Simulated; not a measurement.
# HfWC2: from a guess to a relaxed structure, part 2 of 2

The task: take a trial cell of HfWC2 to zero force and stress.

DFT PBE, scalar-relativistic, plane waves, PAW. The steps go on from the part before.

### Step 4. Relaxation on the finer mesh

The end of the coarse run is made exact in the group found at a tolerance of 0.06 Å and reduced to its primitive cell.

Contents of input.yaml:

```yaml
crystal:
  lattice:
    - [-1.9688675601, 1.9688675601, 4.2479408869]
    - [1.9688675601, -1.9688675601, 4.2479408869]
    - [1.9688675601, 1.9688675601, -4.2479408869]
  atoms:
    - { symbol: Hf, position: [0.0, 0.0, 0.0] }
    - { symbol: W, position: [0.5, 0.5, 0.0] }
    - { symbol: C, position: [0.7332549033, 0.7332549033, 0.0] }
    - { symbol: C, position: [0.2667450967, 0.2667450967, 0.0] }
basis:
  ecutwfc: 420
kpoints:
  mp_grid: { grid: [16, 16, 16] }
hamiltonian:
  xc: pbe
scf:
  occupations: { method: gaussian, width: 0.1 }
output:
  forces: true
  stress: true
  eigenvalues: true
  write_density: true
  write_potential: true
  elf: true
  volumetric_format: npy
relax:
  adjacent_minimum: "off"
  f_tol: 0.01
  max_steps: 80
  cell: { stress_tol: 0.05 }
```

The run is started by

```
$ dft run input.yaml --threads 1 --pin off --max-ram 2560MiB --backend cpu --events-out ev --progress --plain --runs-dir out
```

Standard output:

```text
Warning: RAYON_NUM_THREADS=1 ignored (pool sized by the plan → 1); use --threads N
[... 10 set-up lines as earlier in the session ...]
Crystal: 4 atoms, lattice volume = 65.868 Å³
Basis set: ecut = 420 eV, 1323 PW (Γ), exchange–correlation on 72×72×72 points (8 copies of the dense FFT grid, shifted against one another)
Bands: 29, of which v1, the nominal top of the filled ones, is band 24 counted from 1 (23 counted from 0)
[... 1 set-up line as earlier in the session ...]
Space group: I4/mmm (ITA 139), of the structure as read, at distance tolerance 4.0e-5 Å
k-points: 349 of 4096
[... 10 set-up lines as earlier in the session ...]
SCF iter   1: F=—  HF=-26600.284631 eV  |F-HF|=—  |Δ(HF+E_count)|=         —  Δρ=9.70e-3  dr2=6.47e-2  ethr=1.77e-3  ⟨swp⟩=5.0  Hψ=42464  notcnv=0
preconditioner: auto → Kerker (q_TF=auto, 2.588 Å⁻¹)  [metal: Δε(μ)=0.002 eV  Ē_g=9.055 eV  σ=0.100 eV  W_gap=0.01  n_scr=14 (ndim 8)  ℏωp=25.9 eV  f_vac=0.001  D(μ)=3.16/eV (n_scr^D=30)]
SCF iter   2: F=—  HF=-26600.277483 eV  |F-HF|=—  |Δ(HF+E_count)|=   7.15e-3  Δρ=5.36e-3  dr2=1.88e-2  ethr=1.35e-4  ⟨swp⟩=1.0  Hψ=12913  notcnv=0  defer=1
SCF iter   3: F=—  HF=-26600.274477 eV  |F-HF|=—  |Δ(HF+E_count)|=   3.01e-3  Δρ=7.14e-4  dr2=4.25e-4  ethr=3.91e-5  ⟨swp⟩=2.0  Hψ=12826  notcnv=0  defer=1
SCF iter   4: F=—  HF=-26600.274555 eV  |F-HF|=—  |Δ(HF+E_count)|=   7.72e-5  Δρ=4.15e-4  dr2=9.50e-5  ethr=8.85e-7  ⟨swp⟩=2.0  Hψ=17981  notcnv=0  defer=2
SCF iter   5: F=—  HF=-26600.274460 eV  |F-HF|=—  |Δ(HF+E_count)|=   9.45e-5  Δρ=1.89e-4  dr2=2.41e-5  ethr=1.98e-7  ⟨swp⟩=2.0  Hψ=17843  notcnv=0  defer=2
SCF iter   6: F=—  HF=-26600.274477 eV  |F-HF|=—  |Δ(HF+E_count)|=   1.66e-5  Δρ=5.29e-5  dr2=2.61e-6  ethr=5.02e-8  ⟨swp⟩=2.0  Hψ=15398  notcnv=0  defer=2
SCF iter   7: F=-26600.274479 eV  HF=-26600.274479 eV  |F-HF|=6.16e-8  |Δ(HF+E_count)|=   2.00e-6  Δρ=9.89e-6  dr2=7.16e-8  ethr=2.08e-10  ⟨swp⟩=8.5  Hψ=70569  notcnv=0
the search or the solves at the SCF's close seem to have found levels that the self-consistency loop had missed (the run counts 1). By its estimate they hold under 1e-12 electrons; where the run keeps them, the occupations were computed again with them
SCF 1 converged in 7 iterations: F = -26600.274479 eV  dr2 = 7.16e-8
relax step   1: F+E_penalty+E_count = -26600.27447884 eV  Δ(F+E_penalty+E_count) = +0.000e0 eV  max|allowed force component| = 5.911e-2 eV/Å  Δτ_max = 0.0000 Å  P = +0.062 GPa  Ω = 65.868 Å³  (7 SCF iters, dr2 threshold 1.00e-7 eV, accepted)
Crystal: 4 atoms, lattice volume = 65.463 Å³
[... 2 set-up lines as earlier in the session ...]
iter 1 solved again at ethr=1.14e-5 eV; its pass at ethr=3.10e-3 eV (dr2=5.46e-3 eV) is discarded
SCF iter   1: F=—  HF=-26600.276181 eV  |F-HF|=—  |Δ(HF+E_count)|=         —  Δρ=1.79e-3  dr2=5.77e-3  ethr=1.14e-5  ⟨swp⟩=2.1  Hψ=51376  notcnv=0
preconditioner: auto → Kerker (q_TF=auto, 2.591 Å⁻¹)  [metal: Δε(μ)=0.006 eV  Ē_g=9.044 eV  σ=0.100 eV  W_gap=0.04  n_scr=14 (ndim 8)  ℏωp=26.0 eV  f_vac=0.001  D(μ)=3.14/eV (n_scr^D=30)]
SCF iter   2: F=—  HF=-26600.275548 eV  |F-HF|=—  |Δ(HF+E_count)|=   6.33e-4  Δρ=7.82e-4  dr2=1.25e-3  ethr=1.14e-5  ⟨swp⟩=1.1  Hψ=10188  notcnv=0
SCF iter   3: F=—  HF=-26600.275327 eV  |F-HF|=—  |Δ(HF+E_count)|=   2.21e-4  Δρ=1.85e-4  dr2=6.35e-5  ethr=2.60e-6  ⟨swp⟩=1.7  Hψ=10717  notcnv=0
SCF iter   4: F=—  HF=-26600.275320 eV  |F-HF|=—  |Δ(HF+E_count)|=   6.14e-6  Δρ=1.22e-4  dr2=1.29e-5  ethr=1.32e-7  ⟨swp⟩=2.0  Hψ=17924  notcnv=0
SCF iter   5: F=—  HF=-26600.275313 eV  |F-HF|=—  |Δ(HF+E_count)|=   7.27e-6  Δρ=6.27e-5  dr2=2.54e-6  ethr=2.69e-8  ⟨swp⟩=2.0  Hψ=15632  notcnv=0
SCF iter   6: F=—  HF=-26600.275314 eV  |F-HF|=—  |Δ(HF+E_count)|=   6.05e-7  Δρ=2.36e-5  dr2=6.40e-7  ethr=5.30e-9  ⟨swp⟩=2.0  Hψ=13270  notcnv=0
SCF iter   7: F=-26600.275314 eV  HF=-26600.275314 eV  |F-HF|=6.84e-9  |Δ(HF+E_count)|=   3.75e-8  Δρ=6.53e-6  dr2=4.39e-8  ethr=8.33e-10  ⟨swp⟩=8.3  Hψ=63858  notcnv=0
SCF 2 converged in 7 iterations: F = -26600.275314 eV  dr2 = 4.39e-8
relax step   2: F+E_penalty+E_count = -26600.27531380 eV  Δ(F+E_penalty+E_count) = -8.350e-4 eV  max|allowed force component| = 3.314e-2 eV/Å  Δτ_max = 0.0007 Å  P = +0.386 GPa  Ω = 65.463 Å³  energy of the carried Pulay correction = +4.681e-4 eV  (7 SCF iters, dr2 threshold 4.00e-7 eV, accepted)
Crystal: 4 atoms, lattice volume = 65.742 Å³
iter 1 solved again at ethr=1.10e-6 eV; its pass at ethr=3.10e-3 eV (dr2=5.28e-4 eV) is discarded
SCF iter   1: F=—  HF=-26600.275362 eV  |F-HF|=—  |Δ(HF+E_count)|=         —  Δρ=5.12e-4  dr2=4.95e-4  ethr=1.10e-6  ⟨swp⟩=2.1  Hψ=50412  notcnv=0
preconditioner: auto → Kerker (q_TF=auto, 2.589 Å⁻¹)  [metal: Δε(μ)=0.003 eV  Ē_g=9.023 eV  σ=0.100 eV  W_gap=0.02  n_scr=14 (ndim 8)  ℏωp=25.9 eV  f_vac=0.002  D(μ)=3.19/eV (n_scr^D=32)]
SCF iter   2: F=—  HF=-26600.275309 eV  |F-HF|=—  |Δ(HF+E_count)|=   5.29e-5  Δρ=2.70e-4  dr2=1.39e-4  ethr=1.03e-6  ⟨swp⟩=1.1  Hψ=10144  notcnv=0
SCF iter   3: F=—  HF=-26600.275290 eV  |F-HF|=—  |Δ(HF+E_count)|=   1.93e-5  Δρ=7.17e-5  dr2=8.09e-6  ethr=2.89e-7  ⟨swp⟩=2.0  Hψ=11865  notcnv=0
SCF iter   4: F=—  HF=-26600.275288 eV  |F-HF|=—  |Δ(HF+E_count)|=   1.47e-6  Δρ=5.04e-5  dr2=1.82e-6  ethr=1.69e-8  ⟨swp⟩=2.0  Hψ=18039  notcnv=0
iter 5 did not close the SCF: its close was put off for the readings that it lacked (scf_convergence_deferred on its scf_iter line)
SCF iter   5: F=-26600.275288 eV  HF=-26600.275287 eV  |F-HF|=1.32e-7  |Δ(HF+E_count)|=   1.02e-6  Δρ=2.27e-5  dr2=2.86e-7  ethr=3.80e-9  ⟨swp⟩=2.0  Hψ=16194  notcnv=0
SCF iter   6: F=-26600.275288 eV  HF=-26600.275288 eV  |F-HF|=7.80e-9  |Δ(HF+E_count)|=   1.74e-7  Δρ=6.12e-6  dr2=4.11e-8  ethr=5.95e-10  ⟨swp⟩=6.3  Hψ=65525  notcnv=0
SCF 3 converged in 6 iterations: F = -26600.275288 eV  dr2 = 4.11e-8
relax step   3: F+E_penalty+E_count = -26600.27528754 eV  Δ(F+E_penalty+E_count) = +2.626e-5 eV  max|allowed force component| = 1.442e-2 eV/Å  Δτ_max = 0.0012 Å  P = -0.118 GPa  Ω = 65.742 Å³  energy of the carried Pulay correction = +1.444e-4 eV  (6 SCF iters, dr2 threshold 4.00e-7 eV, accepted)
Crystal: 4 atoms, lattice volume = 65.699 Å³
iter 1 solved again at ethr=2.14e-8 eV; its pass at ethr=3.10e-3 eV (dr2=1.03e-5 eV) is discarded
SCF iter   1: F=—  HF=-26600.275355 eV  |F-HF|=—  |Δ(HF+E_count)|=         —  Δρ=1.10e-4  dr2=1.08e-5  ethr=2.14e-8  ⟨swp⟩=2.2  Hψ=50749  notcnv=0
preconditioner: auto → Kerker (q_TF=auto, 2.589 Å⁻¹)  [metal: Δε(μ)=0.003 eV  Ē_g=9.027 eV  σ=0.100 eV  W_gap=0.02  n_scr=14 (ndim 8)  ℏωp=25.9 eV  f_vac=0.002  D(μ)=3.18/eV (n_scr^D=32)]
SCF iter   2: F=—  HF=-26600.275363 eV  |F-HF|=—  |Δ(HF+E_count)|=   7.97e-6  Δρ=5.00e-5  dr2=1.99e-6  ethr=2.14e-8  ⟨swp⟩=1.1  Hψ=10150  notcnv=0
iter 3 did not close the SCF: its close was put off for the readings that it lacked (scf_convergence_deferred on its scf_iter line)
SCF iter   3: F=-26600.275362 eV  HF=-26600.275362 eV  |F-HF|=3.01e-8  |Δ(HF+E_count)|=   4.40e-7  Δρ=1.11e-5  dr2=9.54e-8  ethr=4.15e-9  ⟨swp⟩=2.0  Hψ=11427  notcnv=0
iter 4 did not close the SCF: its close was put off for the readings that it lacked (scf_convergence_deferred on its scf_iter line)
SCF iter   4: F=-26600.275362 eV  HF=-26600.275362 eV  |F-HF|=5.02e-8  |Δ(HF+E_count)|=   3.97e-9  Δρ=3.99e-6  dr2=1.85e-8  ethr=1.99e-10  ⟨swp⟩=2.0  Hψ=15597  notcnv=0
iter 5 did not close the SCF: its close was put off for the readings that it lacked (scf_convergence_deferred on its scf_iter line)
SCF iter   5: F=-26600.275362 eV  HF=-26600.275362 eV  |F-HF|=1.65e-9  |Δ(HF+E_count)|=   1.50e-8  Δρ=2.48e-6  dr2=5.86e-9  ethr=3.85e-11  ⟨swp⟩=2.0  Hψ=18014  notcnv=0
SCF iter   6: F=-26600.275362 eV  HF=-26600.275362 eV  |F-HF|=9.82e-11  |Δ(HF+E_count)|=   1.17e-9  Δρ=9.46e-7  dr2=6.41e-10  ethr=1.22e-11  ⟨swp⟩=5.0  Hψ=56880  notcnv=0
SCF 4 converged in 6 iterations: F = -26600.275362 eV  dr2 = 6.41e-10
relax step   4: F+E_penalty+E_count = -26600.27536232 eV  Δ(F+E_penalty+E_count) = -7.477e-5 eV  max|allowed force component| = 1.246e-3 eV/Å  Δτ_max = 0.0003 Å  P = +0.004 GPa  Ω = 65.699 Å³  energy of the carried Pulay correction = +1.947e-4 eV  (6 SCF iters, dr2 threshold 1.53e-7 eV, accepted)
[... 1 set-up line as earlier in the session ...]
iter 1 solved again at ethr=5.66e-8 eV; its pass at ethr=3.10e-3 eV (dr2=2.72e-5 eV) is discarded
SCF iter   1: F=—  HF=-26600.275196 eV  |F-HF|=—  |Δ(HF+E_count)|=         —  Δρ=1.05e-5  dr2=1.19e-8  ethr=5.66e-8  ⟨swp⟩=3.5  Hψ=64629  notcnv=0
preconditioner: auto → Kerker (q_TF=auto, 2.589 Å⁻¹)  [metal: Δε(μ)=0.002 eV  Ē_g=9.027 eV  σ=0.100 eV  W_gap=0.01  n_scr=14 (ndim 8)  ℏωp=25.9 eV  f_vac=0.002  D(μ)=3.18/eV (n_scr^D=32)]
SCF iter   2: F=—  HF=-26600.275204 eV  |F-HF|=—  |Δ(HF+E_count)|=   8.57e-6  Δρ=5.69e-6  dr2=3.40e-9  ethr=2.47e-11  ⟨swp⟩=3.0  Hψ=21379  notcnv=0
SCF iter   3: F=—  HF=-26600.275204 eV  |F-HF|=—  |Δ(HF+E_count)|=   1.15e-8  Δρ=2.85e-6  dr2=7.81e-10  ethr=7.09e-12  ⟨swp⟩=2.0  Hψ=15765  notcnv=0
SCF iter   4: F=—  HF=-26600.275204 eV  |F-HF|=—  |Δ(HF+E_count)|=   4.07e-9  Δρ=2.93e-7  dr2=4.72e-11  ethr=1.63e-12  ⟨swp⟩=2.0  Hψ=15746  notcnv=0
iter 5 did not close the SCF: its close was put off for the readings that it lacked (scf_convergence_deferred on its scf_iter line)
SCF iter   5: F=-26600.275204 eV  HF=-26600.275204 eV  |F-HF|=3.64e-12  |Δ(HF+E_count)|=  4.37e-11  Δρ=1.37e-7  dr2=1.77e-11  ethr=1.00e-12  ⟨swp⟩=1.0  Hψ=10121  notcnv=0
iter 6 did not close the SCF: its close was put off for the readings that it lacked (scf_convergence_deferred on its scf_iter line)
SCF iter   6: F=-26600.275204 eV  HF=-26600.275204 eV  |F-HF|=7.28e-12  |Δ(HF+E_count)|=    0.00e0  Δρ=3.53e-8  dr2=1.52e-12  ethr=1.00e-12  ⟨swp⟩=1.0  Hψ=10121  notcnv=0
iter 7 did not close the SCF: its close was put off for the readings that it lacked (scf_convergence_deferred on its scf_iter line)
SCF iter   7: F=-26600.275204 eV  HF=-26600.275204 eV  |F-HF|=1.09e-11  |Δ(HF+E_count)|=  3.64e-12  Δρ=1.25e-8  dr2=1.11e-13  ethr=1.00e-12  ⟨swp⟩=1.0  Hψ=10121  notcnv=0
iter 8 did not close the SCF: its close was put off for the readings that it lacked (scf_convergence_deferred on its scf_iter line)
SCF iter   8: F=-26600.275204 eV  HF=-26600.275204 eV  |F-HF|=7.28e-12  |Δ(HF+E_count)|=  3.64e-12  Δρ=3.30e-9  dr2=9.04e-15  ethr=1.00e-12  ⟨swp⟩=1.0  Hψ=10121  notcnv=0
SCF iter   9: F=-26600.275204 eV  HF=-26600.275204 eV  |F-HF|=7.28e-12  |Δ(HF+E_count)|=  7.28e-12  Δρ=7.57e-10  dr2=3.41e-16  ethr=1.00e-12  ⟨swp⟩=2.5  Hψ=29254  notcnv=0
SCF 5 converged in 9 iterations: F = -26600.275204 eV  dr2 = 3.41e-16
relax step   5: F+E_penalty+E_count = -26600.27520414 eV  Δ(F+E_penalty+E_count) = +1.582e-4 eV  max|allowed force component| = 1.089e-3 eV/Å  Δτ_max = 0.0000 Å  P = +0.001 GPa  Ω = 65.699 Å³  stress off target by 4.20e-2 GPa  SCF on the basis re-selected at this cell (its energy is not comparable with the rows above)  (9 SCF iters)
basis re-selected at this cell: Δ(F+E_penalty+E_count) = +1.582e-4 eV, ΔP = -0.003 GPa vs the last step (what re-selecting the basis moved, of the pressure what is left beyond the Pulay correction that the steps carried, after the strain that the cell walked since its last selection, with what the two solves' SCF thresholds leave and, on support functions, any second-order correction that the steps lacked; it is no measure of the basis error at this ecutwfc). This SCF's stress stands 4.20e-2 GPa from its target on what of the cell is left free (relax.cell.stress_tol is 5.00e-2 GPa) and its largest allowed force component is 1.09e-3 eV/Å (relax.f_tol is 1.00e-2 eV/Å): within both
SCF converged after 9 iterations
Free energy (F): -26600.275204 eV
Harris-Foulkes:  -26600.275204 eV  (|F-HF|=7.28e-12)
Internal energy: -26600.259299 eV  (E = F + TS)
E sigma→0 (E₀):  -26600.267252 eV
Entropy (-TS):   -0.015905 eV (-3.976 meV/atom)
Fermi energy:    12.706875 eV
--- Per-component energies (eV) ---
  E_band       = -288.091914
  E_kinetic    = 1031.829170
  E_local      = -7662.599892  (includes V_loc(G=0)·N_el)
  E_nonlocal   = -1184.384056
  E_hartree    = 3428.151842
  E_xc         = -656.390081
  E_vxc        = -614.953541  (∫ρ·V_xc dr)
  E_paw        = -15687.030908  (= ΣΔE_a)
  E_vpaw       = 1285.712778  (= ΣTr[D̂ρ^β])
  E_aug_tail   = -0.000057  (compensation charges beyond the density's cutoff)
  E_ewald      = -5869.835317
  E_smearing   = -0.015905  (= −TS)
  E_closure    = -0.000000  (closes the sum)
  Σ components = -26600.275204   (vs F -26600.275204, Δ=0.00e0)
--- Forces (eV/Å), atoms counted from 1 ---
  atom   1  Hf     0.00000000     0.00000000     0.00000000
  atom   2  W     -0.00000000    -0.00000000    -0.00000000
  atom   3  C      0.00000000     0.00000000    -0.00108860
  atom   4  C     -0.00000000    -0.00000000     0.00108860
  max |Σ_I F_I| component: 1.73e-18 eV/Å
--- Stress (GPa, compression-positive) ---
       -0.019344      -0.000000       0.000000
       -0.000000      -0.019344      -0.000000
        0.000000      -0.000000       0.042009
  P = ⅓ Tr σ = 0.0011 GPa (0.011 kbar)
--- Band table (eV; the first three rows and the last of 349) ---
  k-point 0: bands = ["-60.3844", "-48.6360", "-24.7575", "-24.7575", "-24.7550", "-17.3373", "-17.3373", "-17.2696", "1.3656", "1.3656", "1.3757", "1.3807", "1.3877", "1.4124", "1.4260", "1.4260", "6.2148", "8.3319", "9.5160", "9.5160", "9.5670", "9.8209", "10.6849", "11.7908", "15.1805", "15.1805", "16.4198", "16.4198", "17.7461"]
  k-point 1: bands = ["-60.3844", "-48.6360", "-24.7586", "-24.7553", "-24.7548", "-17.3467", "-17.3382", "-17.2696", "1.3643", "1.3651", "1.3759", "1.3874", "1.4124", "1.4176", "1.4259", "1.4373", "6.1213", "8.4302", "9.4501", "9.5573", "9.6754", "9.9227", "10.7736", "11.8129", "14.9920", "15.1940", "16.2929", "16.4136", "17.6912"]
  k-point 2: bands = ["-60.3843", "-48.6360", "-24.7615", "-24.7544", "-24.7504", "-17.3698", "-17.3409", "-17.2698", "1.3622", "1.3639", "1.3764", "1.3867", "1.4122", "1.4211", "1.4256", "1.5732", "5.8901", "8.6700", "9.2705", "9.5511", "10.0889", "10.2239", "11.0353", "11.8871", "14.5058", "15.2316", "15.8564", "16.3975", "17.5068"]
  k-point 348: bands = ["-60.3844", "-48.6360", "-24.7579", "-24.7579", "-24.7574", "-17.3379", "-17.3379", "-17.2770", "1.3655", "1.3655", "1.3763", "1.3873", "1.4042", "1.4241", "1.4241", "3.0795", "4.0821", "7.2370", "9.2873", "9.6799", "10.7319", "11.4627", "11.4627", "11.9984", "11.9984", "13.9477", "14.7555", "14.7555", "18.7970"]
--- Relaxed structure (4 steps of the walk, 4 accepted, 1 SCFs on fresh bases) ---
  F+E_penalty+E_count = -26600.27520414 eV   max|allowed force component| = 1.089e-3 eV/Å   (the final SCF, on the basis selected at the relaxed cell)
  cell:  # Å, volume = 65.6988 Å³
    - [-1.9648789484447684, 1.9648789484447684, 4.25427720621934]
    - [1.9648789484447684, -1.9648789484447684, 4.25427720621934]
    - [1.9648789484447684, 1.9648789484447684, -4.25427720621934]
  atoms:
    - { symbol: Hf, position: [7.975939117857507e-21, 7.975939117857512e-21, 1.0340747427017356e-35] }
    - { symbol: W, position: [0.5000000000000001, 0.5000000000000001, 1.2917488559295109e-36] }
    - { symbol: C, position: [0.7334502986786849, 0.7334502986786849, -1.2917577978653707e-35] }
    - { symbol: C, position: [0.26654970132131534, 0.26654970132131534, -8.38055809012781e-36] }
```

Run time: 3.2 min. Hardware: 1 thread of Arm Neoverse V2, shared host; peak memory 0.77 GiB.

The steps of the relaxation:

| step | E - E(step 1) (eV/cell) | largest force component (eV/Å) | pressure (GPa) | volume (Å³) |
| --- | --- | --- | --- | --- |
| 1 | 0.0000 | 0.0591 | 0.06 | 65.87 |
| 2 | -0.0008 | 0.0331 | 0.39 | 65.46 |
| 3 | -0.0008 | 0.0144 | -0.12 | 65.74 |
| 4 | -0.0009 | 0.0012 | 0.00 | 65.70 |
| 5 | -0.0007 | 0.0011 | 0.00 | 65.70 |

Step 1 is the start. Step 5 repeats the geometry before it on a plane-wave basis chosen anew for that cell, so its energy need not be comparable with the rows above.

Lengths and angles in the start's conventional setting:

|  | before | after | change |
| --- | --- | --- | --- |
| a (Å) | 3.938 | 3.930 | -0.2 % |
| b (Å) | 3.938 | 3.930 | -0.2 % |
| c (Å) | 8.496 | 8.509 | +0.1 % |
| volume (Å³/atom) | 16.47 | 16.42 | -0.3 % |
| shortest distance (Å) | 1.982 | 1.986 | +0.2 % |
| space group (0.01 Å) | I4/mmm | I4/mmm | same |

Forces and stress were held to the start's 16 operations: a distortion of lower symmetry was not tested.

Axes a, b and c in the maps are those of this run's conventional cell (a, b, c = 3.930, 3.930, 8.509 Å).

Density in a lattice plane of the grid's cell (edges 3.93 and 8.51 Å, at 0.000 of the third edge), which holds Hf and W and C.

Values in e/Å³, 12 rows by 6 columns:
```
 4.78  0.92  0.13  0.11  0.13  0.92
 0.81  0.33  0.08  0.05  0.08  0.33
 1.71  0.76  0.09  0.03  0.09  0.75
 1.59  0.59  0.11  0.05  0.11  0.59
 2.80  0.82  0.17  0.11  0.17  0.83
 3.58  3.14  0.27  0.16  0.27  3.14
 2.80  0.83  0.17  0.11  0.17  0.82
 1.59  0.59  0.11  0.05  0.11  0.59
 1.71  0.75  0.09  0.03  0.09  0.76
 0.81  0.33  0.08  0.05  0.08  0.33
 4.78  0.92  0.13  0.11  0.13  0.92
35.56  6.15  0.24  0.16  0.24  6.15
```
Columns run along the first of these edges and rows up along the second, over one cell in 6 and 12 even steps from the bottom left corner. Atoms in the plane (fractional): Hf at (0.00, 0.00), W at (0.00, 0.50), C at (0.00, 0.73), C at (0.00, 0.27).

ELF in the same plane.

Values, 12 rows by 6 columns:
```
0.71 0.26 0.14 0.36 0.14 0.26
0.83 0.61 0.12 0.07 0.12 0.61
0.20 0.70 0.18 0.02 0.18 0.70
0.85 0.77 0.27 0.07 0.27 0.77
0.59 0.26 0.26 0.36 0.26 0.27
0.00 0.63 0.29 0.56 0.29 0.63
0.59 0.27 0.26 0.36 0.26 0.26
0.85 0.77 0.27 0.07 0.27 0.77
0.20 0.70 0.18 0.02 0.18 0.70
0.83 0.61 0.12 0.07 0.12 0.61
0.71 0.26 0.14 0.36 0.14 0.26
0.76 0.73 0.20 0.56 0.20 0.73
```
Columns run along the first of these edges and rows up along the second, over one cell in 6 and 12 even steps from the bottom left corner. Atoms in the plane (fractional): Hf at (0.00, 0.00), W at (0.00, 0.50), C at (0.00, 0.73), C at (0.00, 0.27).

Both are smooth fields of the valence electrons: close to the nuclei they are not physical.

The highest ELF values outside the cores: 0.94 on the C–Hf line, 0.7 Å from C; 0.94 in the shell around C, 0.7 Å from C; 0.56 between the atoms, 2.0 Å from W.

### Step 5. Changing settings: ecutwfc 550 eV, n_extra_bands 8

Contents of input.yaml:

```yaml
crystal:
  lattice:
    - [-1.9648789484, 1.9648789484, 4.2542772062]
    - [1.9648789484, -1.9648789484, 4.2542772062]
    - [1.9648789484, 1.9648789484, -4.2542772062]
  atoms:
    - { symbol: Hf, position: [0.0, 0.0, 0.0] }
    - { symbol: W, position: [0.5, 0.5, 0.0] }
    - { symbol: C, position: [0.7334502987, 0.7334502987, 0.0] }
    - { symbol: C, position: [0.2665497013, 0.2665497013, 0.0] }
basis:
  ecutwfc: "550 eV"
kpoints:
  mp_grid: { grid: [16, 16, 16] }
hamiltonian:
  xc: pbe
scf:
  occupations: { method: gaussian, width: 0.1 }
  n_extra_bands: 8
output:
  forces: true
  eigenvalues: true
  stress: true
```

The run is started by

```
$ dft run input.yaml --threads 1 --pin off --max-ram 2560MiB --backend cpu --events-out ev --progress --plain --runs-dir out
```

Standard output, shortened:

```text
Warning: RAYON_NUM_THREADS=1 ignored (pool sized by the plan → 1); use --threads N
scf.n_extra_bands = 8 over 24 filled bands (N_el = 48.0): the run solves 32 bands
[...]
[... 4 set-up lines as earlier in the session ...]
[...]
--- Forces (eV/Å), atoms counted from 1 ---
  atom   1  Hf     0.00000000     0.00000000    -0.00000000
  atom   2  W      0.00000000    -0.00000000    -0.00000000
  atom   3  C      0.00000000     0.00000000     0.00086100
  atom   4  C     -0.00000000    -0.00000000    -0.00086100
[...]
--- Stress (GPa, compression-positive) ---
       -0.027690       0.000000       0.000000
        0.000000      -0.027690      -0.000000
        0.000000      -0.000000       0.025966
  P = ⅓ Tr σ = -0.0098 GPa (-0.098 kbar)
--- Band table (eV; the first three rows and the last of 349) ---
[...]
```

It took 53 s on 1 thread of Arm Neoverse V2, shared host; peak memory 0.96 GiB.

| run | ending | energy change | pressure (GPa) | gap (eV) | force (eV/Å) | cycles | time |
| --- | --- | --- | --- | --- | --- | --- | --- |
| step 4 | converged | 0 | 0.0 | 0.00 | 0.00 | - | 3.2 min |
| variant | converged | -1.9 meV/atom | 0.0 | 0.00 | 0.00 | 8 | 53 s |

Changing the cutoff and band count moves the energy by -1.9 meV/atom. More plane waves (550 against 420 eV) lower the energy, so the reference carries about that much basis error.

### Step 6. What came out

What follows sums up all 2 parts. Changes of volume or cell count from the first structure of part 1.

| quantity | value |
| --- | --- |
| symmetry at the end (tolerance 0.05 Å) | space group I4/mmm (No. 139) |
| conventional cell | a = 3.930 Å, b = 3.930 Å, c = 8.509 Å, α = 90.00°, β = 90.00°, γ = 90.00° |
| volume | 16.42 Å³/atom |
| energy over the elements | +1.95 eV/atom |
| gap on the mesh | none (metal) |

In words: The space group I4/mmm (No. 139) is kept, and the volume per atom shrinks by 14.3 % from the first guess. The formation energy is positive, so the separate elements lie lower. No finished test with a distortion of lower symmetry is shown, so the end may be a saddle point. Spin-orbit coupling is left out for Hf, W.
